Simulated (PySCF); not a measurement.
# VOF3: core binding energies at several levels of theory, part 2 of 3

PySCF 2.14.0. Atoms count from 0. Earlier steps stand in the parts before.

### 8 X-ray photoelectron lines: TPSS, X2C

What the job is given:

```
{"job": {"kind": "xps", "xc": "TPSS"}, "charge": 0, "multiplicity": 1}
O      0.067558    -0.131882     1.499713
V     -0.106027     0.064656    -0.009062
F     -0.720110     1.626489    -0.272242
F      1.414418    -0.118111    -0.744915
F     -1.194433    -1.110045    -0.576620
```

Method: delta-SCF UKS TPSS, pcX-2 on the ionised atom, pcseg-1 elsewhere, spin-free X2C.

What it wrote:

```text
ground state, core basis on atom 0 (O), 118 functions
  cycle   1  E = -1323.34957430  |g| = 1.47e+00
  cycle   2  E = -1309.46643906  |g| = 7.42e+00
  cycle   3  E = -1323.61535654  |g| = 6.77e-01
  cycle   4  E = -1323.66635412  |g| = 4.94e-01
  cycle   5  E = -1323.68515026  |g| = 3.51e-01
  cycle   6  E = -1323.70552591  |g| = 1.48e-01
  cycle   7  E = -1323.70863723  |g| = 6.29e-02
  cycle   8  E = -1323.70926016  |g| = 1.66e-02
  cycle   9  E = -1323.70929408  |g| = 9.02e-03
  cycle  10  E = -1323.70930990  |g| = 1.06e-03
  cycle  11  E = -1323.70931081  |g| = 1.45e-04
  E(ground) = -1323.70899371 Eh
hole in O 1s of atom 0
  cycle   1  E = -1303.03522869  |g| = 2.27e+00
  cycle   2  E = -1301.24162154  |g| = 3.08e+00
  cycle   3  E = -1302.59003780  |g| = 1.66e+00
  cycle   4  E = -1300.91556659  |g| = 3.22e+00
  cycle   5  E = -1302.78932159  |g| = 1.95e+00
  cycle   6  E = -1303.06671354  |g| = 1.67e+00
  cycle   7  E = -1303.65879817  |g| = 8.38e-01
  cycle   8  E = -1303.87997871  |g| = 8.09e-02
  cycle   9  E = -1303.87927533  |g| = 9.51e-02
  cycle  10  E = -1303.88272710  |g| = 1.38e-02
  cycle  11  E = -1303.88278783  |g| = 4.74e-03
  cycle  12  E = -1303.88279321  |g| = 2.67e-03
  cycle  13  E = -1303.88279564  |g| = 7.37e-04
  cycle  14  E = -1303.88279583  |g| = 3.70e-05
  E(ion) = -1303.88228822 Eh   <S^2> = 0.7668   hole on atom = 1.000   binding energy = 539.512 eV
ground state, core basis on atom 2 (F), 118 functions
  cycle   1  E = -1323.72128570  |g| = 8.79e-01
  cycle   2  E = -1323.56935461  |g| = 8.97e-01
  cycle   3  E = -1321.71552657  |g| = 3.56e+00
  cycle   4  E = -1323.65410381  |g| = 6.49e-01
  cycle   5  E = -1323.68199675  |g| = 5.28e-01
  cycle   6  E = -1323.72236540  |g| = 1.75e-01
  cycle   7  E = -1323.72595914  |g| = 1.02e-01
  cycle   8  E = -1323.72760644  |g| = 3.20e-02
  cycle   9  E = -1323.72778663  |g| = 4.68e-03
  cycle  10  E = -1323.72778949  |g| = 9.55e-04
  cycle  11  E = -1323.72778829  |g| = 2.19e-04
  E(ground) = -1323.72764891 Eh
hole in F 1s of atom 2
  cycle   1  E = -1297.32833208  |g| = 2.63e+00
  cycle   2  E = -1296.38025016  |g| = 2.86e+00
  cycle   3  E = -1296.27399414  |g| = 1.96e+00
  cycle   4  E = -1295.11956468  |g| = 3.18e+00
  cycle   5  E = -1296.37054623  |g| = 2.56e+00
  cycle   6  E = -1293.49486278  |g| = 3.35e+00
  cycle   7  E = -1298.00079775  |g| = 9.29e-01
  cycle   8  E = -1297.78898817  |g| = 1.27e+00
  cycle   9  E = -1298.16133481  |g| = 5.75e-01
  cycle  10  E = -1298.22639913  |g| = 3.37e-01
  cycle  11  E = -1298.25968034  |g| = 1.23e-01
  cycle  12  E = -1298.26475867  |g| = 4.22e-03
  cycle  13  E = -1298.26476583  |g| = 1.74e-03
  cycle  14  E = -1298.26476347  |g| = 1.13e-03
  cycle  15  E = -1298.26476407  |g| = 7.28e-05
  E(ion) = -1298.26463303 Eh   <S^2> = 0.7546   hole on atom = 1.000   binding energy = 692.884 eV
```

Run time: 6.9 s. Hardware: 1 thread of Arm Neoverse V1, shared host; peak memory 0.44 GiB.

Binding energies by hole, beside the orbital energy of the ground state; the difference holds orbital relaxation and, for a density functional, its self-interaction error:

```
     hole  stands for           environment  ΔSCF (eV)  −ε (eV)   ⟨S²⟩
O1s on O0          O0    oxygen bonded to V     539.51    516.2  0.767
F1s on F2  F2, F3, F4  fluorine bonded to V     692.88    665.8  0.755
```

Each hole run stands for the others of its class of like atoms.

### 9 Core-electron binding energies: HF, X2C

Same as in step 8 but for these lines:

```diff
@@ -1,2 +1,2 @@
-{"job": {"kind": "xps", "xc": "TPSS"}, "charge": 0, "multiplicity": 1}
+{"job": {"kind": "xps", "xc": "HF"}, "charge": 0, "multiplicity": 1}
 O      0.067558    -0.131882     1.499713
```

With the program's defaults for keys left out, this is: delta-SCF UKS HF, pcX-2 on the ionised atom, pcseg-1 elsewhere, spin-free X2C.

What it wrote:

```text
ground state, core basis on atom 0 (O), 118 functions
  cycle   1  E = -1320.09283345  |g| = 1.63e+00
  cycle   2  E = -1316.05107939  |g| = 5.32e+00
  cycle   3  E = -1320.65133258  |g| = 3.55e-01
  cycle   4  E = -1320.66669494  |g| = 1.86e-01
  cycle   5  E = -1320.67277637  |g| = 3.44e-02
  cycle   6  E = -1320.67333743  |g| = 1.56e-02
  cycle   7  E = -1320.67363292  |g| = 1.13e-02
  cycle   8  E = -1320.67383646  |g| = 5.49e-03
  cycle   9  E = -1320.67392051  |g| = 2.27e-03
  cycle  10  E = -1320.67392836  |g| = 7.86e-04
  cycle  11  E = -1320.67392924  |g| = 3.38e-04
  E(ground) = -1320.67392924 Eh
hole in O 1s of atom 0
  cycle   1  E = -1299.96470071  |g| = 2.22e+00
  cycle   2  E = -1300.34087307  |g| = 1.43e+00
  cycle   3  E = -1300.80967905  |g| = 1.94e-01
  cycle   4  E = -1300.81802784  |g| = 1.21e-01
  cycle   5  E = -1300.82373007  |g| = 3.41e-02
  cycle   6  E = -1300.82465715  |g| = 1.85e-02
  cycle   7  E = -1300.82543226  |g| = 9.12e-03
  cycle   8  E = -1300.82568028  |g| = 3.74e-03
  cycle   9  E = -1300.82571849  |g| = 2.07e-03
  cycle  10  E = -1300.82573300  |g| = 1.52e-03
  cycle  11  E = -1300.82574402  |g| = 1.18e-03
  cycle  12  E = -1300.82574986  |g| = 9.53e-04
  cycle  13  E = -1300.82575572  |g| = 6.60e-04
  cycle  14  E = -1300.82575981  |g| = 3.81e-04
  E(ion) = -1300.82575981 Eh   <S^2> = 0.8132   hole on atom = 1.000   binding energy = 540.096 eV
ground state, core basis on atom 2 (F), 118 functions
  cycle   1  E = -1320.68567691  |g| = 1.13e-01
  cycle   2  E = -1320.68273295  |g| = 1.67e-01
  cycle   3  E = -1320.68780277  |g| = 1.57e-02
  cycle   4  E = -1320.68784335  |g| = 6.82e-03
  cycle   5  E = -1320.68785134  |g| = 9.80e-04
  cycle   6  E = -1320.68785180  |g| = 4.40e-04
  E(ground) = -1320.68785180 Eh
hole in F 1s of atom 2
  cycle   1  E = -1294.31770010  |g| = 2.57e+00
  cycle   2  E = -1294.97689961  |g| = 1.22e+00
  cycle   3  E = -1295.20470062  |g| = 2.75e-01
  cycle   4  E = -1295.18287165  |g| = 3.77e-01
  cycle   5  E = -1295.23251316  |g| = 1.67e-02
  cycle   6  E = -1295.23278200  |g| = 9.65e-03
  cycle   7  E = -1295.23292645  |g| = 6.37e-03
  cycle   8  E = -1295.23301864  |g| = 4.57e-03
  cycle   9  E = -1295.23309994  |g| = 3.79e-03
  cycle  10  E = -1295.23323953  |g| = 2.63e-03
  cycle  11  E = -1295.23327831  |g| = 2.70e-03
  cycle  12  E = -1295.23325785  |g| = 2.37e-03
  cycle  13  E = -1295.23322868  |g| = 1.24e-03
  cycle  14  E = -1295.23323036  |g| = 8.26e-04
  cycle  15  E = -1295.23323324  |g| = 5.17e-04
  cycle  16  E = -1295.23323397  |g| = 4.09e-04
  E(ion) = -1295.23323397 Eh   <S^2> = 0.7608   hole on atom = 1.000   binding energy = 692.655 eV
```

Wall time 6.5 s (1 thread of Arm Neoverse V1, shared host); peak memory 0.44 GiB.

The holes in one table. −ε is the ground-state orbital energy:

```
     hole  stands for           environment  ΔSCF (eV)  −ε (eV)   ⟨S²⟩
O1s on O0          O0    oxygen bonded to V     540.10    563.5  0.813
F1s on F2  F2, F3, F4  fluorine bonded to V     692.66    717.6  0.761
```

Each hole run stands for the others of its class of like atoms.

### 10 Core holes by ΔSCF: CAM-B3LYP, X2C

Same as in step 9 but for these lines:

```diff
@@ -1,2 +1,2 @@
-{"job": {"kind": "xps", "xc": "HF"}, "charge": 0, "multiplicity": 1}
+{"job": {"kind": "xps", "xc": "CAM-B3LYP"}, "charge": 0, "multiplicity": 1}
 O      0.067558    -0.131882     1.499713
```

Level: delta-SCF UKS CAM-B3LYP, pcX-2 on the ionised atom, pcseg-1 elsewhere, spin-free X2C.

What it wrote:

```text
ground state, core basis on atom 0 (O), 118 functions
  cycle   1  E = -1322.96227393  |g| = 1.71e+00
  cycle   2  E = -1311.43510141  |g| = 7.58e+00
  cycle   3  E = -1323.49551610  |g| = 5.33e-01
  cycle   4  E = -1323.49456615  |g| = 5.08e-01
  cycle   5  E = -1323.53182475  |g| = 1.72e-01
  cycle   6  E = -1323.53464083  |g| = 1.26e-01
  cycle   7  E = -1323.53717751  |g| = 2.11e-02
  cycle   8  E = -1323.53725277  |g| = 1.14e-03
  cycle   9  E = -1323.53725147  |g| = 1.13e-03
  cycle  10  E = -1323.53725138  |g| = 4.05e-04
  E(ground) = -1323.53890657 Eh
hole in O 1s of atom 0
  cycle   1  E = -1302.84636374  |g| = 2.26e+00
  cycle   2  E = -1302.45083777  |g| = 2.23e+00
  cycle   3  E = -1303.60012747  |g| = 5.35e-01
  cycle   4  E = -1303.46469713  |g| = 8.58e-01
  cycle   5  E = -1303.68896786  |g| = 1.08e-01
  cycle   6  E = -1303.69297423  |g| = 3.19e-02
  cycle   7  E = -1303.69340682  |g| = 5.14e-03
  cycle   8  E = -1303.69343789  |g| = 1.66e-03
  cycle   9  E = -1303.69344124  |g| = 1.01e-03
  cycle  10  E = -1303.69344197  |g| = 6.86e-04
  cycle  11  E = -1303.69344213  |g| = 1.50e-04
  E(ion) = -1303.69496186 Eh   <S^2> = 0.7683   hole on atom = 1.000   binding energy = 539.981 eV
ground state, core basis on atom 2 (F), 118 functions
  cycle   1  E = -1323.55405088  |g| = 1.44e-01
  cycle   2  E = -1323.53621699  |g| = 3.39e-01
  cycle   3  E = -1323.55534192  |g| = 7.53e-02
  cycle   4  E = -1323.55604864  |g| = 4.05e-02
  cycle   5  E = -1323.55630712  |g| = 2.89e-03
  cycle   6  E = -1323.55630769  |g| = 1.32e-03
  cycle   7  E = -1323.55630805  |g| = 4.24e-04
  E(ground) = -1323.55794055 Eh
hole in F 1s of atom 2
  cycle   1  E = -1297.15986810  |g| = 2.62e+00
  cycle   2  E = -1297.28523499  |g| = 2.04e+00
  cycle   3  E = -1297.73621744  |g| = 9.67e-01
  cycle   4  E = -1297.62119795  |g| = 1.25e+00
  cycle   5  E = -1298.07415638  |g| = 2.12e-01
  cycle   6  E = -1298.08170501  |g| = 1.36e-01
  cycle   7  E = -1298.08784634  |g| = 2.76e-02
  cycle   8  E = -1298.08812595  |g| = 3.20e-03
  cycle   9  E = -1298.08813164  |g| = 1.25e-03
  cycle  10  E = -1298.08813142  |g| = 4.95e-04
  E(ion) = -1298.08971418 Eh   <S^2> = 0.7547   hole on atom = 1.000   binding energy = 693.026 eV
```

It took 11 s on 1 thread of Arm Neoverse V1, shared host; peak memory 0.52 GiB.

The holes in one table. −ε is the ground-state orbital energy:

| hole | stands for | environment | ΔSCF (eV) | −ε (eV) | ⟨S²⟩ |
| --- | --- | --- | --- | --- | --- |
| O1s on O0 | O0 | oxygen bonded to V | 539.98 | 525.5 | 0.768 |
| F1s on F2 | F2, F3, F4 | fluorine bonded to V | 693.03 | 675.4 | 0.755 |

Each hole run stands for the others of its class of like atoms.

### 11 X-ray photoelectron lines: SCAN, X2C

Same as in step 10 but for these lines:

```diff
@@ -1,2 +1,2 @@
-{"job": {"kind": "xps", "xc": "CAM-B3LYP"}, "charge": 0, "multiplicity": 1}
+{"job": {"kind": "xps", "basis": "pcX-1"}, "charge": 0, "multiplicity": 1}
 O      0.067558    -0.131882     1.499713
```

Level: delta-SCF UKS SCAN, pcX-1 on the ionised atom, pcseg-1 elsewhere, spin-free X2C.

What it wrote:

```text
ground state, core basis on atom 0 (O), 97 functions
  cycle   1  E = -1323.26702628  |g| = 1.50e+00
  cycle   2  E = -1309.08074292  |g| = 7.25e+00
  cycle   3  E = -1323.53558422  |g| = 7.45e-01
  cycle   4  E = -1323.55621993  |g| = 7.56e-01
  cycle   5  E = -1323.60586515  |g| = 5.03e-01
  cycle   6  E = -1323.64766694  |g| = 2.17e-01
  cycle   7  E = -1323.65444108  |g| = 8.94e-02
  cycle   8  E = -1323.65553072  |g| = 4.06e-02
  cycle   9  E = -1323.65574954  |g| = 1.97e-02
  cycle  10  E = -1323.65581663  |g| = 1.02e-03
  cycle  11  E = -1323.65581631  |g| = 2.76e-04
  E(ground) = -1323.65128459 Eh
hole in O 1s of atom 0
  cycle   1  E = -1302.97495303  |g| = 2.24e+00
  cycle   2  E = -1301.51861572  |g| = 2.82e+00
  cycle   3  E = -1302.67297389  |g| = 1.56e+00
  cycle   4  E = -1301.56860812  |g| = 2.78e+00
  cycle   5  E = -1303.13396102  |g| = 1.51e+00
  cycle   6  E = -1303.42278536  |g| = 1.12e+00
  cycle   7  E = -1303.78549019  |g| = 2.69e-01
  cycle   8  E = -1303.79590799  |g| = 2.00e-01
  cycle   9  E = -1303.81051847  |g| = 1.62e-02
  cycle  10  E = -1303.81045795  |g| = 2.00e-02
  cycle  11  E = -1303.81059325  |g| = 6.71e-03
  cycle  12  E = -1303.81060910  |g| = 2.28e-03
  cycle  13  E = -1303.81061048  |g| = 2.05e-04
  E(ion) = -1303.80818598 Eh   <S^2> = 0.7790   hole on atom = 1.000   binding energy = 539.958 eV
ground state, core basis on atom 2 (F), 97 functions
  cycle   1  E = -1323.64669367  |g| = 1.00e-01
  cycle   2  E = -1323.60826860  |g| = 4.58e-01
  cycle   3  E = -1323.64677388  |g| = 9.17e-02
  cycle   4  E = -1323.64806647  |g| = 2.99e-02
  cycle   5  E = -1323.64822558  |g| = 7.41e-03
  cycle   6  E = -1323.64823247  |g| = 4.37e-03
  cycle   7  E = -1323.64823479  |g| = 1.68e-03
  cycle   8  E = -1323.64823765  |g| = 2.64e-04
  E(ground) = -1323.65048922 Eh
hole in F 1s of atom 2
  cycle   1  E = -1297.25413845  |g| = 2.59e+00
  cycle   2  E = -1296.53109134  |g| = 2.63e+00
  cycle   3  E = -1296.34439621  |g| = 1.86e+00
  cycle   4  E = -1295.70989451  |g| = 2.84e+00
  cycle   5  E = -1296.69515544  |g| = 2.25e+00
  cycle   6  E = -1294.79755870  |g| = 2.98e+00
  cycle   7  E = -1297.78027996  |g| = 1.12e+00
  cycle   8  E = -1297.59792515  |g| = 1.37e+00
  cycle   9  E = -1297.61597014  |g| = 1.35e+00
  cycle  10  E = -1297.77652208  |g| = 1.13e+00
  cycle  11  E = -1298.15875378  |g| = 9.76e-02
  cycle  12  E = -1298.16100808  |g| = 5.04e-02
  cycle  13  E = -1298.16195330  |g| = 5.88e-03
  cycle  14  E = -1298.16196392  |g| = 2.19e-03
  cycle  15  E = -1298.16196311  |g| = 4.99e-04
  E(ion) = -1298.17103131 Eh   <S^2> = 0.7564   hole on atom = 1.000   binding energy = 693.331 eV
```

Wall time 4.8 s (1 thread of Arm Neoverse V1, shared host); peak memory 0.47 GiB.

The holes in one table. −ε is the ground-state orbital energy:

| hole | stands for | environment | ΔSCF (eV) | −ε (eV) | ⟨S²⟩ |
| --- | --- | --- | --- | --- | --- |
| O1s on O0 | O0 | oxygen bonded to V | 539.96 | 518.6 | 0.779 |
| F1s on F2 | F2, F3, F4 | fluorine bonded to V | 693.33 | 667.7 | 0.756 |

Each hole run stands for the others of its class of like atoms.

### 12 Core-electron binding energies: SCAN, X2C

Same as in step 11 but for these lines:

```diff
@@ -1,2 +1,2 @@
-{"job": {"kind": "xps", "basis": "pcX-1"}, "charge": 0, "multiplicity": 1}
+{"job": {"kind": "xps", "basis": "cc-pCVTZ"}, "charge": 0, "multiplicity": 1}
 O      0.067558    -0.131882     1.499713
```

Method: delta-SCF UKS SCAN, cc-pCVTZ on the ionised atom, pcseg-1 elsewhere, spin-free X2C.

What it wrote:

```text
ground state, core basis on atom 0 (O), 116 functions
  cycle   1  E = -1323.30450564  |g| = 1.53e+00
  cycle   2  E = -1309.00356838  |g| = 7.44e+00
  cycle   3  E = -1323.60711743  |g| = 6.84e-01
  cycle   4  E = -1323.62195879  |g| = 6.81e-01
  cycle   5  E = -1323.66269593  |g| = 4.46e-01
  cycle   6  E = -1323.69570676  |g| = 1.88e-01
  cycle   7  E = -1323.70096449  |g| = 6.82e-02
  cycle   8  E = -1323.70165531  |g| = 2.38e-02
  cycle   9  E = -1323.70172503  |g| = 1.24e-02
  cycle  10  E = -1323.70175455  |g| = 8.42e-04
  cycle  11  E = -1323.70175588  |g| = 1.84e-04
  E(ground) = -1323.69604567 Eh
hole in O 1s of atom 0
  cycle   1  E = -1303.01786162  |g| = 2.24e+00
  cycle   2  E = -1301.55680246  |g| = 2.83e+00
  cycle   3  E = -1302.72950760  |g| = 1.57e+00
  cycle   4  E = -1301.64472506  |g| = 2.79e+00
  cycle   5  E = -1303.22000923  |g| = 1.47e+00
  cycle   6  E = -1303.51042193  |g| = 1.06e+00
  cycle   7  E = -1303.83785712  |g| = 2.45e-01
  cycle   8  E = -1303.84770104  |g| = 1.71e-01
  cycle   9  E = -1303.85853085  |g| = 1.66e-02
  cycle  10  E = -1303.85853455  |g| = 1.51e-02
  cycle  11  E = -1303.85860754  |g| = 6.28e-03
  cycle  12  E = -1303.85862176  |g| = 2.15e-03
  cycle  13  E = -1303.85862278  |g| = 1.15e-04
  E(ion) = -1303.85468511 Eh   <S^2> = 0.7803   hole on atom = 1.000   binding energy = 539.911 eV
ground state, core basis on atom 2 (F), 116 functions
  cycle   1  E = -1323.69498382  |g| = 2.46e-01
  cycle   2  E = -1323.50277941  |g| = 9.97e-01
  cycle   3  E = -1323.69611686  |g| = 2.30e-01
  cycle   4  E = -1323.70399913  |g| = 8.35e-02
  cycle   5  E = -1323.70518136  |g| = 2.41e-02
  cycle   6  E = -1323.70523610  |g| = 1.54e-02
  cycle   7  E = -1323.70527372  |g| = 3.23e-03
  cycle   8  E = -1323.70527450  |g| = 3.70e-04
  E(ground) = -1323.70644562 Eh
hole in F 1s of atom 2
  cycle   1  E = -1297.30617647  |g| = 2.59e+00
  cycle   2  E = -1296.58483226  |g| = 2.64e+00
  cycle   3  E = -1296.41009294  |g| = 1.87e+00
  cycle   4  E = -1295.72774011  |g| = 2.87e+00
  cycle   5  E = -1296.78373583  |g| = 2.23e+00
  cycle   6  E = -1294.88699506  |g| = 2.98e+00
  cycle   7  E = -1297.80491758  |g| = 1.17e+00
  cycle   8  E = -1297.59933188  |g| = 1.44e+00
  cycle   9  E = -1297.68120522  |g| = 1.34e+00
  cycle  10  E = -1297.97273596  |g| = 9.00e-01
  cycle  11  E = -1298.22031454  |g| = 7.66e-02
  cycle  12  E = -1298.22218647  |g| = 1.39e-02
  cycle  13  E = -1298.22224625  |g| = 4.19e-03
  cycle  14  E = -1298.22225374  |g| = 1.69e-03
  cycle  15  E = -1298.22225211  |g| = 3.71e-04
  E(ion) = -1298.23047472 Eh   <S^2> = 0.7569   hole on atom = 1.000   binding energy = 693.236 eV
```

It took 5.9 s on 1 thread of Arm Neoverse V1, shared host; peak memory 0.47 GiB.

The holes in one table. −ε is the ground-state orbital energy:

```csv
hole,stands for,environment,ΔSCF (eV),−ε (eV),⟨S²⟩
O1s on O0,O0,oxygen bonded to V,539.91,518.7,0.780
F1s on F2,"F2, F3, F4",fluorine bonded to V,693.24,667.8,0.757
```

Each hole run stands for the others of its class of like atoms.

### 13 X-ray photoelectron lines: SCAN, X2C

Same as in step 12 but for these lines:

```diff
@@ -1,2 +1,2 @@
-{"job": {"kind": "xps", "basis": "cc-pCVTZ"}, "charge": 0, "multiplicity": 1}
+{"job": {"kind": "xps", "basis": "def2-TZVP"}, "charge": 0, "multiplicity": 1}
 O      0.067558    -0.131882     1.499713
```

Method: delta-SCF UKS SCAN, def2-TZVP on the ionised atom, pcseg-1 elsewhere, spin-free X2C.

What it wrote:

```text
ground state, core basis on atom 0 (O), 104 functions
  cycle   1  E = -1323.30494453  |g| = 1.52e+00
  cycle   2  E = -1308.99609903  |g| = 7.46e+00
  cycle   3  E = -1323.61332869  |g| = 6.63e-01
  cycle   4  E = -1323.62289036  |g| = 6.74e-01
  cycle   5  E = -1323.66541587  |g| = 4.25e-01
  cycle   6  E = -1323.69543476  |g| = 1.83e-01
  cycle   7  E = -1323.70048783  |g| = 6.48e-02
  cycle   8  E = -1323.70113414  |g| = 2.00e-02
  cycle   9  E = -1323.70118658  |g| = 1.01e-02
  cycle  10  E = -1323.70120582  |g| = 7.59e-04
  cycle  11  E = -1323.70120372  |g| = 1.84e-04
  E(ground) = -1323.69628446 Eh
hole in O 1s of atom 0
  cycle   1  E = -1303.01724654  |g| = 2.16e+00
  cycle   2  E = -1301.59853180  |g| = 2.63e+00
  cycle   3  E = -1302.67814331  |g| = 1.59e+00
  cycle   4  E = -1301.89373171  |g| = 2.61e+00
  cycle   5  E = -1303.25900528  |g| = 1.40e+00
  cycle   6  E = -1303.56728154  |g| = 9.29e-01
  cycle   7  E = -1303.82729718  |g| = 1.55e-01
  cycle   8  E = -1303.82635417  |g| = 1.62e-01
  cycle   9  E = -1303.83539190  |g| = 4.89e-02
  cycle  10  E = -1303.83624857  |g| = 7.68e-03
  cycle  11  E = -1303.83624980  |g| = 7.67e-03
  cycle  12  E = -1303.83627286  |g| = 1.33e-03
  cycle  13  E = -1303.83627338  |g| = 1.52e-04
  E(ion) = -1303.83334215 Eh   <S^2> = 0.7785   hole on atom = 1.000   binding energy = 540.498 eV
ground state, core basis on atom 2 (F), 104 functions
  cycle   1  E = -1323.69566521  |g| = 2.64e-01
  cycle   2  E = -1323.48457668  |g| = 1.04e+00
  cycle   3  E = -1323.69617117  |g| = 2.55e-01
  cycle   4  E = -1323.70571225  |g| = 9.41e-02
  cycle   5  E = -1323.70721933  |g| = 2.65e-02
  cycle   6  E = -1323.70727411  |g| = 1.73e-02
  cycle   7  E = -1323.70732494  |g| = 4.14e-03
  cycle   8  E = -1323.70732823  |g| = 4.36e-04
  E(ground) = -1323.70861523 Eh
hole in F 1s of atom 2
  cycle   1  E = -1297.30460714  |g| = 2.48e+00
  cycle   2  E = -1296.61494451  |g| = 2.43e+00
  cycle   3  E = -1296.34121558  |g| = 1.89e+00
  cycle   4  E = -1296.12816180  |g| = 2.62e+00
  cycle   5  E = -1296.90832835  |g| = 2.11e+00
  cycle   6  E = -1295.29162983  |g| = 2.83e+00
  cycle   7  E = -1297.96552338  |g| = 8.67e-01
  cycle   8  E = -1297.93171013  |g| = 9.35e-01
  cycle   9  E = -1297.98817480  |g| = 8.25e-01
  cycle  10  E = -1298.07249250  |g| = 6.35e-01
  cycle  11  E = -1298.15049637  |g| = 3.90e-01
  cycle  12  E = -1298.19964332  |g| = 1.74e-02
  cycle  13  E = -1298.19974420  |g| = 9.62e-03
  cycle  14  E = -1298.19976653  |g| = 4.99e-03
  cycle  15  E = -1298.19977597  |g| = 1.08e-03
  cycle  16  E = -1298.19977611  |g| = 1.55e-04
  E(ion) = -1298.20865281 Eh   <S^2> = 0.7563   hole on atom = 1.000   binding energy = 693.889 eV
```

Run time: 5.6 s. Hardware: 1 thread of Arm Neoverse V1, shared host; peak memory 0.47 GiB.

The holes in one table. −ε is the ground-state orbital energy:

```csv
hole,stands for,environment,ΔSCF (eV),−ε (eV),⟨S²⟩
O1s on O0,O0,oxygen bonded to V,540.50,518.7,0.778
F1s on F2,"F2, F3, F4",fluorine bonded to V,693.89,668.1,0.756
```

Each hole run stands for the others of its class of like atoms.

[end of part 2 of 3]
